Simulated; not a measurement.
**SiC2: the cell at several levels of theory**

Aim: relax SiC2 as one 6-atom ordering (P-3m1) on the diamond lattice with PBE and r2SCAN and see how far the functionals disagree on the cell. This is a trial cell built on a prototype, not taken from a measured structure, and it needn't be the compound's ground state.

Program: an electronic-structure code. PAW datasets, plane waves, zero pressure. Spin-unpolarised throughout. Whether this structure exists isn't addressed.

**1. The cell**

This is the cell as the run starts from it, not yet at rest; its lengths are not the crystal's.

Space group P-3m1 (No. 164), trigonal; conventional cell a = 2.863 Å, c = 7.013 Å, 8.30 Å³ an atom. C has 3 C at 1.75 Å and 1 Si at 1.75 Å; C has 4 C at 1.75 Å; Si has 1 C at 1.75 Å and 3 Si at 1.75 Å.

The structure in full:

```
CELL_PARAMETERS angstrom
2.86318 0.00000 0.00000
-1.43159 2.47959 0.00000
0.00000 0.00000 7.01333
ATOMIC_POSITIONS crystal
C 0.33333 0.66667 0.70833
C 0.00000 0.00000 0.37500
Si 0.66667 0.33333 0.04167
C 0.00000 0.00000 0.62500
C 0.66667 0.33333 0.29167
Si 0.33333 0.66667 0.95833
```

**2. Relaxing with PBE**

input.yaml reads:

```yaml
crystal:
  lattice:
    - [2.8631813438, 0.0, 0.0]
    - [-1.4315906719, 2.4795877794, 0.0]
    - [0.0, 0.0, 7.0133333333]
  atoms:
    - { symbol: C, position: [0.3333333333, 0.6666666667, 0.7083333333] }
    - { symbol: C, position: [0.0, 0.0, 0.375] }
    - { symbol: Si, position: [0.6666666667, 0.3333333333, 0.0416666667] }
    - { symbol: C, position: [0.0, 0.0, 0.625] }
    - { symbol: C, position: [0.6666666667, 0.3333333333, 0.2916666667] }
    - { symbol: Si, position: [0.3333333333, 0.6666666667, 0.9583333333] }
kpoints:
  mp_grid: { grid: [12, 12, 4] }
hamiltonian:
  xc: pbe
scf:
  occupations: { method: fermi_dirac, width: 0.02 }
relax:
  f_tol: 0.005
  cell: {}
output:
  write_density: true
  write_potential: true
  elf: true
  volumetric_format: npy
```

The run is started by

```console
> dft run input.yaml --threads 4 --pin off --max-ram 6451MiB --backend cpu --events-out ev --progress --plain --runs-dir out
```

What it wrote:

```text
Warning: RAYON_NUM_THREADS=4 ignored (pool sized by the plan → 4); use --threads N
Engine: dft, x86_64-unknown-linux-gnu
Pseudopotentials: kind: paw
Pseudopotential: C, paw, valence charge 4, recommended cutoff 420 eV (normal), C.paw
Pseudopotential: Si, paw, valence charge 4, recommended cutoff 420 eV (normal), Si.paw
Functional definition: PBE
  parameter kappa = 0.804
  parameter beta = 0.06672455060314922
  exchange = pbe_x(kappa = kappa, mu = beta*pi^2/3)
  correlation = pbe_c(beta = beta)
Crystal: 6 atoms, lattice volume = 49.791 Å³
Basis set: ecut = 420 eV, 995 PW (Γ), exchange–correlation on 40×40×96 points (8 copies of the dense FFT grid, shifted against one another)
Bands: 18, of which v1, the nominal top of the filled ones, is band 12 counted from 1 (11 counted from 0)
Symmetry: 12 space group operations
Space group: P-3m1 (ITA 164), of the structure as read, at distance tolerance 3.7e-5 Å
k-points: 69 of 576
Non-local potential: C, projectors of the file, l = 0: 2, l = 1: 2, l = 2: 1
Non-local potential: Si, projectors of the file, l = 0: 2, l = 1: 2, l = 2: 2
PAW form: soft (Blöchl's): semilocal exchange-correlation on the pseudo side does not see the compensation charge
PAW one-centre angular grid: C, 110 points (default); XC on 64 Gauss nodes
PAW one-centre angular grid: Si, 110 points (default); XC on 64 Gauss nodes
Initial density: superposition of atomic densities (neutral atoms: chi_scale 0, normalization atom), corrected by the library's trained network
Initial wavefunctions: pseudopotential atomic-orbital guess
Functional: x = pbe(κ = 0.804, μ = 0.2195149727645171), c = pbe(β = 0.06672455060314922)
SCF iter   1: F=—  HF=-2258.429012 eV  |F-HF|=—  |Δ(HF+E_count)|=         —  Δρ=7.99e-3  dr2=9.84e-2  ethr=1.77e-3  ⟨swp⟩=6.2  Hψ=7492  notcnv=0  defer=1
preconditioner: auto → none  [insulator: Δε(μ)=0.062 eV  Ē_g=12.126 eV  σ=0.020 eV  W_gap=0.51  n_scr=4 (ndim 8)  ℏωp=25.8 eV  f_vac=0.000  D(μ)=0.38/eV (n_scr^D=2)  ε∞_Penn≈5.5]
SCF iter   2: F=—  HF=-2258.413085 eV  |F-HF|=—  |Δ(HF+E_count)|=   1.59e-2  Δρ=2.81e-3  dr2=4.63e-3  ethr=4.10e-4  ⟨swp⟩=2.1  Hψ=2095  notcnv=0  defer=101
SCF iter   3: F=—  HF=-2258.412655 eV  |F-HF|=—  |Δ(HF+E_count)|=   4.30e-4  Δρ=9.07e-4  dr2=3.53e-4  ethr=1.93e-5  ⟨swp⟩=2.5  Hψ=2112  notcnv=0  defer=103
SCF iter   4: F=—  HF=-2258.412736 eV  |F-HF|=—  |Δ(HF+E_count)|=   8.03e-5  Δρ=2.38e-4  dr2=1.53e-5  ethr=1.47e-6  ⟨swp⟩=2.4  Hψ=1757  notcnv=0  defer=103
SCF iter   5: F=—  HF=-2258.412960 eV  |F-HF|=—  |Δ(HF+E_count)|=   2.25e-4  Δρ=4.17e-5  dr2=4.73e-7  ethr=6.38e-8  ⟨swp⟩=2.0  Hψ=1897  notcnv=0  defer=103
SCF iter   6: F=-2258.412961 eV  HF=-2258.412961 eV  |F-HF|=1.04e-8  |Δ(HF+E_count)|=   3.98e-7  Δρ=7.95e-6  dr2=1.85e-8  ethr=4.17e-10  ⟨swp⟩=9.3  Hψ=7689  notcnv=0
SCF 1 converged in 6 iterations: F = -2258.412961 eV  dr2 = 1.85e-8
relax step   1: F+E_penalty+E_count = -2258.41296067 eV  Δ(F+E_penalty+E_count) = +0.000e0 eV  max|allowed force component| = 1.526e1 eV/Å  Δτ_max = 0.0000 Å  P = +84.694 GPa  Ω = 49.791 Å³  (6 SCF iters, dr2 threshold 1.00e-7 eV, accepted)
[... from here on, the SCF cycles and remarks between the steps are left out ...]
relax step   2: F+E_penalty+E_count = -2265.14701163 eV  Δ(F+E_penalty+E_count) = -6.734e0 eV  max|allowed force component| = 7.312e0 eV/Å  Δτ_max = 0.1949 Å  P = +20.962 GPa  Ω = 54.718 Å³  energy of the carried Pulay correction = -1.273e-2 eV  (7 SCF iters, dr2 threshold 6.00e-7 eV, accepted)
relax step   3: F+E_penalty+E_count = -2267.49994583 eV  Δ(F+E_penalty+E_count) = -2.353e0 eV  max|allowed force component| = 2.315e0 eV/Å  Δτ_max = 0.1279 Å  P = -5.033 GPa  Ω = 56.759 Å³  energy of the carried Pulay correction = -1.766e-2 eV  (6 SCF iters, dr2 threshold 6.00e-7 eV, accepted)
relax step   4: F+E_penalty+E_count = -2269.60860975 eV  Δ(F+E_penalty+E_count) = -2.109e0 eV  max|allowed force component| = 2.346e0 eV/Å  Δτ_max = 0.0992 Å  P = -9.517 GPa  Ω = 53.721 Å³  energy of the carried Pulay correction = -1.025e-2 eV  (6 SCF iters, dr2 threshold 6.00e-7 eV, accepted)
relax step   5: F+E_penalty+E_count = -2271.35236270 eV  Δ(F+E_penalty+E_count) = -1.744e0 eV  max|allowed force component| = 1.539e0 eV/Å  Δτ_max = 0.1045 Å  P = -9.980 GPa  Ω = 52.296 Å³  energy of the carried Pulay correction = -6.624e-3 eV  (6 SCF iters, dr2 threshold 6.00e-7 eV, accepted)
relax step   6: F+E_penalty+E_count = -2272.60361743 eV  Δ(F+E_penalty+E_count) = -1.251e0 eV  max|allowed force component| = 7.830e-1 eV/Å  Δτ_max = 0.1016 Å  P = -0.073 GPa  Ω = 49.551 Å³  energy of the carried Pulay correction = +6.526e-4 eV  (6 SCF iters, dr2 threshold 6.00e-7 eV, accepted)
relax step   7: F+E_penalty+E_count = -2272.87708074 eV  Δ(F+E_penalty+E_count) = -2.735e-1 eV  max|allowed force component| = 5.120e-1 eV/Å  Δτ_max = 0.0307 Å  P = +2.674 GPa  Ω = 49.066 Å³  energy of the carried Pulay correction = +1.982e-3 eV  (6 SCF iters, dr2 threshold 6.00e-7 eV, accepted)
relax step   8: F+E_penalty+E_count = -2272.90276071 eV  Δ(F+E_penalty+E_count) = -2.568e-2 eV  max|allowed force component| = 3.578e-1 eV/Å  Δτ_max = 0.0223 Å  P = +4.633 GPa  Ω = 49.011 Å³  energy of the carried Pulay correction = +2.132e-3 eV  (6 SCF iters, dr2 threshold 6.00e-7 eV, accepted)
relax step   9: F+E_penalty+E_count = -2272.93387337 eV  Δ(F+E_penalty+E_count) = -3.111e-2 eV  max|allowed force component| = 1.763e-1 eV/Å  Δτ_max = 0.0346 Å  P = +2.201 GPa  Ω = 49.870 Å³  energy of the carried Pulay correction = -2.128e-4 eV  (6 SCF iters, dr2 threshold 6.00e-7 eV, accepted)
relax step  10: F+E_penalty+E_count = -2272.93934273 eV  Δ(F+E_penalty+E_count) = -5.469e-3 eV  max|allowed force component| = 9.101e-2 eV/Å  Δτ_max = 0.0091 Å  P = -0.485 GPa  Ω = 50.450 Å³  energy of the carried Pulay correction = -1.775e-3 eV  (6 SCF iters, dr2 threshold 6.00e-7 eV, accepted)
relax step  11: F+E_penalty+E_count = -2272.93973620 eV  Δ(F+E_penalty+E_count) = -3.935e-4 eV  max|allowed force component| = 1.137e-1 eV/Å  Δτ_max = 0.0039 Å  P = -0.002 GPa  Ω = 50.404 Å³  energy of the carried Pulay correction = -1.650e-3 eV  (6 SCF iters, dr2 threshold 6.00e-7 eV, accepted)
relax step  12: F+E_penalty+E_count = -2272.94008421 eV  Δ(F+E_penalty+E_count) = -3.480e-4 eV  max|allowed force component| = 1.687e-2 eV/Å  Δτ_max = 0.0020 Å  P = +0.077 GPa  Ω = 50.394 Å³  energy of the carried Pulay correction = -1.625e-3 eV  (6 SCF iters, dr2 threshold 6.00e-7 eV, accepted)
relax step  13: F+E_penalty+E_count = -2272.94006890 eV  Δ(F+E_penalty+E_count) = +1.531e-5 eV  max|allowed force component| = 1.072e-3 eV/Å  Δτ_max = 0.0005 Å  P = -0.009 GPa  Ω = 50.405 Å³  energy of the carried Pulay correction = -1.654e-3 eV  (6 SCF iters, dr2 threshold 3.19e-8 eV, accepted)
relax step  14: F+E_penalty+E_count = -2273.08741121 eV  Δ(F+E_penalty+E_count) = -1.473e-1 eV  max|allowed force component| = 8.896e-2 eV/Å  Δτ_max = 0.0000 Å  P = +2.173 GPa  Ω = 50.405 Å³  stress off target by 6.06e0 GPa  SCF on the basis re-selected at this cell (its energy is not comparable with the rows above)  (8 SCF iters)
relax step  15: F+E_penalty+E_count = -2273.09919453 eV  Δ(F+E_penalty+E_count) = -1.178e-2 eV  max|allowed force component| = 5.077e-2 eV/Å  Δτ_max = 0.0095 Å  P = +0.498 GPa  Ω = 50.925 Å³  energy of the carried Pulay correction = -1.599e-3 eV  (6 SCF iters, dr2 threshold 6.00e-7 eV, accepted)
relax step  16: F+E_penalty+E_count = -2273.10346455 eV  Δ(F+E_penalty+E_count) = -4.270e-3 eV  max|allowed force component| = 5.733e-2 eV/Å  Δτ_max = 0.0190 Å  P = +0.047 GPa  Ω = 51.353 Å³  energy of the carried Pulay correction = -2.993e-3 eV  (6 SCF iters, dr2 threshold 6.00e-7 eV, accepted)
relax step  17: F+E_penalty+E_count = -2273.10312430 eV  Δ(F+E_penalty+E_count) = +3.403e-4 eV  max|allowed force component| = 2.010e-2 eV/Å  Δτ_max = 0.0126 Å  P = -0.041 GPa  Ω = 51.572 Å³  energy of the carried Pulay correction = -3.732e-3 eV  (6 SCF iters, dr2 threshold 2.05e-7 eV, accepted)
relax step  18: F+E_penalty+E_count = -2273.10350575 eV  Δ(F+E_penalty+E_count) = -3.815e-4 eV  max|allowed force component| = 1.834e-3 eV/Å  Δτ_max = 0.0037 Å  P = -0.015 GPa  Ω = 51.503 Å³  energy of the carried Pulay correction = -3.498e-3 eV  (6 SCF iters, dr2 threshold 1.68e-7 eV, accepted)
relax step  19: F+E_penalty+E_count = -2273.10754492 eV  Δ(F+E_penalty+E_count) = -4.039e-3 eV  max|allowed force component| = 2.577e-3 eV/Å  Δτ_max = 0.0000 Å  P = +0.020 GPa  Ω = 51.503 Å³  stress off target by 1.21e-1 GPa  SCF on the basis re-selected at this cell (its energy is not comparable with the rows above)  (6 SCF iters)
relax step  20: F+E_penalty+E_count = -2273.10750977 eV  Δ(F+E_penalty+E_count) = +3.516e-5 eV  max|allowed force component| = 1.851e-3 eV/Å  Δτ_max = 0.0006 Å  P = +0.003 GPa  Ω = 51.518 Å³  energy of the carried Pulay correction = -4.190e-5 eV  (6 SCF iters, accepted)
relax step  21: F+E_penalty+E_count = -2273.10753418 eV  Δ(F+E_penalty+E_count) = -2.442e-5 eV  max|allowed force component| = 1.845e-3 eV/Å  Δτ_max = 0.0000 Å  P = +0.003 GPa  Ω = 51.518 Å³  stress off target by 5.51e-3 GPa  SCF on the basis re-selected at this cell (its energy is not comparable with the rows above)  (6 SCF iters)
basis re-selected at this cell: Δ(F+E_penalty+E_count) = -2.442e-5 eV, ΔP = +0.000 GPa vs the last step (what re-selecting the basis moved, of the pressure what is left beyond the Pulay correction that the steps carried, after the strain that the cell walked since its last selection, with what the two solves' SCF thresholds leave and, on support functions, any second-order correction that the steps lacked; it is no measure of the basis error at this ecutwfc). This SCF's stress stands 5.51e-3 GPa from its target on what of the cell is left free (relax.cell.stress_tol is 5.00e-2 GPa) and its largest allowed force component is 1.85e-3 eV/Å (relax.f_tol is 5.00e-3 eV/Å): within both
SCF converged after 6 iterations
Free energy (F): -2273.107534 eV
Harris-Foulkes:  -2273.107534 eV  (|F-HF|=7.73e-12)
Internal energy: -2273.106564 eV  (E = F + TS)
E sigma→0 (E₀):  -2273.107049 eV
Entropy (-TS):   -0.000970 eV (-0.162 meV/atom)
Fermi energy:    11.786749 eV
--- Per-component energies (eV) ---
  E_band       = 95.200716
  E_kinetic    = 449.649173
  E_local      = -1002.355960  (includes V_loc(G=0)·N_el)
  E_nonlocal   = 156.973981
  E_hartree    = 429.309223
  E_xc         = -306.458145
  E_vxc        = -337.139893  (∫ρ·V_xc dr)
  E_paw        = -1421.473599  (= ΣΔE_a)
  E_vpaw       = -30.544981  (= ΣTr[D̂ρ^β])
  E_aug_tail   = 0.000047  (compensation charges beyond the density's cutoff)
  E_ewald      = -578.751286
  E_smearing   = -0.000970  (= −TS)
  E_closure    = 0.000000  (closes the sum)
  Σ components = -2273.107534   (vs F -2273.107534, Δ=0.00e0)
--- Forces (eV/Å), atoms counted from 1 ---
  atom   1  C      0.00000000     0.00000000    -0.00184515
  atom   2  C      0.00000000     0.00000000    -0.00076360
  atom   3  Si     0.00000000     0.00000000    -0.00034708
  atom   4  C      0.00000000    -0.00000000     0.00076360
  atom   5  C      0.00000000    -0.00000000     0.00184515
  atom   6  Si     0.00000000    -0.00000000     0.00034708
  max |Σ_I F_I| component: 1.11e-16 eV/Å
--- Stress (GPa, compression-positive) ---
        0.005511       0.000000       0.000000
        0.000000       0.005511       0.000000
        0.000000       0.000000      -0.001197
  P = ⅓ Tr σ = 0.0033 GPa (0.033 kbar)
--- Band table (eV; the first three rows and the last of 69) ---
  k-point 0: bands = ["-8.6519", "-6.1597", "-2.3413", "0.1643", "1.3048", "7.6128", "8.2154", "9.3575", "9.3575", "10.6669", "10.6669", "15.1278", "17.4964", "18.2085", "18.2085", "19.4791", "19.4791", "20.5031"]
  k-point 1: bands = ["-8.6506", "-6.1722", "-2.1196", "-0.5932", "2.2124", "6.0633", "9.3576", "9.3576", "9.9078", "10.6672", "10.6672", "14.0338", "18.2079", "18.2079", "18.2614", "19.4810", "19.4810", "20.4046"]
  k-point 2: bands = ["-8.6493", "-6.1845", "-1.5320", "-1.4673", "3.1228", "4.9627", "9.3576", "9.3576", "10.6669", "10.6669", "11.4724", "12.5749", "18.2066", "18.2066", "18.8883", "19.4824", "19.4824", "20.2339"]
  k-point 68: bands = ["-2.1473", "-0.6300", "-0.6300", "0.7760", "2.8199", "2.8199", "5.8189", "7.0737", "7.0737", "8.0234", "8.1504", "8.1504", "9.8783", "12.2085", "12.2085", "16.9144", "17.2525", "17.2525"]
--- Relaxed structure (18 steps of the walk, 18 accepted, 3 SCFs on fresh bases) ---
  F+E_penalty+E_count = -2273.10753418 eV   max|allowed force component| = 1.845e-3 eV/Å   (the final SCF, on the basis selected at the relaxed cell)
  cell:  # Å, volume = 51.5179 Å³
    - [2.5417942986208795, 1.4089619985420537e-32, -5.675822561287133e-32]
    - [-1.2708971493104397, 2.201258433800131, -5.989051141814998e-32]
    - [-1.3902869145521649e-31, -2.496641994442267e-31, 9.207610512105697]
  atoms:
    - { symbol: C, position: [0.3333333333333333, 0.6666666666666666, 0.6385220913552815] }
    - { symbol: C, position: [-1.158963477991696e-32, -1.71702285303442e-32, 0.41394441805486554] }
    - { symbol: Si, position: [0.6666666666666666, 0.3333333333333333, 0.14448376483509584] }
    - { symbol: C, position: [1.0908723939486116e-32, 1.524786197732855e-32, 0.5860555819451342] }
    - { symbol: C, position: [0.6666666666666666, 0.3333333333333333, 0.3614779086447187] }
    - { symbol: Si, position: [0.3333333333333333, 0.6666666666666666, 0.8555162351649044] }
```

Wall time 14 s (4 threads of Intel Xeon 6975P-C (Granite Rapids), shared host); peak memory 0.44 GiB.

Ionic steps:

```
step  energy change (meV/atom)  largest force (eV/Å)  pressure (GPa)  volume (Å³/atom)
   1                       0.0               15.2610           84.69             8.299
   2                   -1122.3                7.3120           20.96             9.120
   3                   -1514.5                2.3149           -5.03             9.460
   4                   -1865.9                2.3460           -9.52             8.953
   5                   -2156.6                1.5393           -9.98             8.716
   6                   -2365.1                0.7830           -0.07             8.259
   7                   -2410.7                0.5120            2.67             8.178
   8                   -2415.0                0.3578            4.63             8.169
   9                   -2420.2                0.1763            2.20             8.312
  10                   -2421.1                0.0910           -0.49             8.408
  11                   -2421.1                0.1137            0.00             8.401
  12                   -2421.2                0.0169            0.08             8.399
  13                   -2421.2                0.0011           -0.01             8.401
  14                   -2445.7                0.0890            2.17             8.401
  15                   -2447.7                0.0508            0.50             8.487
  16                   -2448.4                0.0573            0.05             8.559
  17                   -2448.4                0.0201           -0.04             8.595
  18                   -2448.4                0.0018           -0.02             8.584
  19                   -2449.1                0.0026            0.02             8.584
  20                   -2449.1                0.0019            0.00             8.586
  21                   -2449.1                0.0018            0.00             8.586
```

Steps 14, 19 solve the same cell on a plane-wave basis chosen anew, so the energy can jump there without a move.

The table lists every geometry solved, with passes on a fresh basis, whose energies don't compare exactly with the rows above.

|  | before | after | change |
| --- | --- | --- | --- |
| a (Å) | 2.863 | 2.542 | -11.22 % |
| c (Å) | 7.013 | 9.208 | +31.29 % |
| volume (Å³/atom) | 8.299 | 8.586 | +3.47 % |
| shortest distance (Å) | 1.753 | 1.545 | -11.88 % |
| space group | P-3m1 | P-3m1 | same |

Density in a lattice plane of the grid's cell (edges 2.54 and 9.21 Å, at 0.333 of the third edge), which holds Si and C.

Values in e/Å³, 12 rows by 6 columns:
```
0.33 0.35 0.33 0.28 0.25 0.28
0.39 0.39 0.39 0.34 0.30 0.34
0.25 0.31 0.25 0.16 0.12 0.15
0.57 0.91 0.59 0.22 0.11 0.21
0.80 1.31 0.79 0.27 0.13 0.27
0.31 0.41 0.30 0.17 0.13 0.17
0.80 0.71 0.80 1.06 1.20 1.07
0.57 0.35 0.59 1.33 1.76 1.33
0.25 0.16 0.25 0.53 0.73 0.53
0.39 0.35 0.39 0.25 0.11 0.25
0.33 0.28 0.33 0.35 0.29 0.35
0.16 0.15 0.16 0.18 0.19 0.18
```
Columns run along the first of these edges and rows up along the second, over one cell in 6 and 12 even steps from the bottom left corner. Atoms in the plane (fractional): Si at (0.67, 0.14), C at (0.67, 0.36).

ELF in the same plane.

Values, 12 rows by 6 columns:
```
0.67 0.67 0.66 0.56 0.47 0.56
0.63 0.56 0.62 0.62 0.56 0.62
0.33 0.47 0.34 0.16 0.10 0.15
0.57 0.75 0.56 0.16 0.03 0.14
0.71 0.88 0.70 0.21 0.04 0.20
0.24 0.38 0.23 0.08 0.06 0.08
0.71 0.52 0.70 0.69 0.49 0.71
0.57 0.30 0.56 0.58 0.30 0.60
0.33 0.12 0.35 0.80 0.92 0.80
0.63 0.66 0.62 0.27 0.28 0.26
0.67 0.58 0.66 0.57 0.45 0.57
0.24 0.22 0.25 0.33 0.38 0.32
```
Columns run along the first of these edges and rows up along the second, over one cell in 6 and 12 even steps from the bottom left corner. Atoms in the plane (fractional): Si at (0.67, 0.14), C at (0.67, 0.36).

Both are smooth fields of the valence electrons: close to the nuclei they are not physical.

The highest ELF values outside the cores: 0.94 on the C–C line, 0.7 Å from C; 0.93 on the C–Si line, 1.0 Å from C; 0.75 on the Si–Si line, 1.0 Å from Si.

(Part 1 of 2 ends here.)
